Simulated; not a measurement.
# SiO: the cost of one run

Method: DFT PBE+D3(BJ), scalar-relativistic, plane waves, PAW.

8 further runs of the same task are left out: 8 set aside as unsound or not needed.

## Step 1: The structure to begin with

It takes space group Pmn2_1 (No. 31, orthorhombic). Conventional cell: a = 2.797 Å, b = 30.000 Å, c = 3.119 Å, α = 90.00°, β = 90.00°, γ = 90.00°. Si (site symmetry m) has 3 O at 1.90 to 1.97 Å as nearest neighbours. Around O (site symmetry m) lie 3 Si at 1.90 to 1.97 Å.

Coordinates:

```
Si O
1.0
     3.11850    0.00000    0.00000
     0.00000    2.79720    0.00000
     0.00000    0.00000   30.00000
Si O
2 2
Direct
  0.06000 0.25000 0.53465
  0.56000 0.75000 0.46535
  0.50000 0.75000 0.52835
  0.00000 0.25000 0.47165
```

## Step 6: The grid

Atoms count from 1 in the order of the input.

The upper layer of a bilayer is slid over the lower one; relaxed at each slide: nothing; the origin of the map has Si6 above Si1; the distance between the facing planes is held at 3.85 Å.

The axes are (1) slide of the upper layer along the first cell vector, from Si6 above Si1: 6 values from 0.000 to 0.833, periodic; (2) slide of the upper layer along the second cell vector, from Si6 above Si1: 6 values from 0.000 to 0.833, periodic.

Nothing else is relaxed. Points are written as (first, second).

The two vectors of the plane (Å): (4.436, 0.000, 0.000); (0.000, 2.675, 0.000).

(The set-up runs are not shown.)

## Step 7: The run at (0/6, 0/6) of the map's two axes

The input, input.yaml:

```yaml
crystal:
  lattice:
    - [4.4361085895, 0.0, 0.0]
    - [0.0, 2.6750284113, 0.0]
    - [0.0, 0.0, 21.7141017286]
  atoms:
    - { symbol: Si, position: [0.1680210654, 0.25, 0.3042746574] }
    - { symbol: Si, position: [0.6680210654, 0.75, 0.207238598] }
    - { symbol: O, position: [0.3919789346, 0.75, 0.2698897229] }
    - { symbol: O, position: [-0.1080210654, 0.25, 0.2416235326] }
    - { symbol: Si, position: [-0.3319789346, -0.25, 0.5786148506] }
    - { symbol: Si, position: [0.1680210654, 0.25, 0.4815787913] }
    - { symbol: O, position: [-0.1080210654, 0.25, 0.5442299161] }
    - { symbol: O, position: [-0.6080210654, -0.25, 0.5159637258] }
basis:
  ecutwfc: 420
kpoints:
  mp_grid: { grid: [6, 10, 1] }
hamiltonian:
  xc: pbe
  dispersion: d3bj
scf:
  occupations: { method: gaussian, width: 0.05 }
output:
  forces: true
  eigenvalues: true
efield:
  axis: 3
  dipole_correction: true
  ramp_width: 0.04
```

Launch:

```sh
dft run input.yaml --threads 1 --pin off --max-ram 3072MiB --backend cpu --events-out ev --progress --plain --runs-dir out
```

What time and memory should one allow on 1 thread of Arm Neoverse V1, shared host?

About 22 s, with a peak of 0.42 GiB.
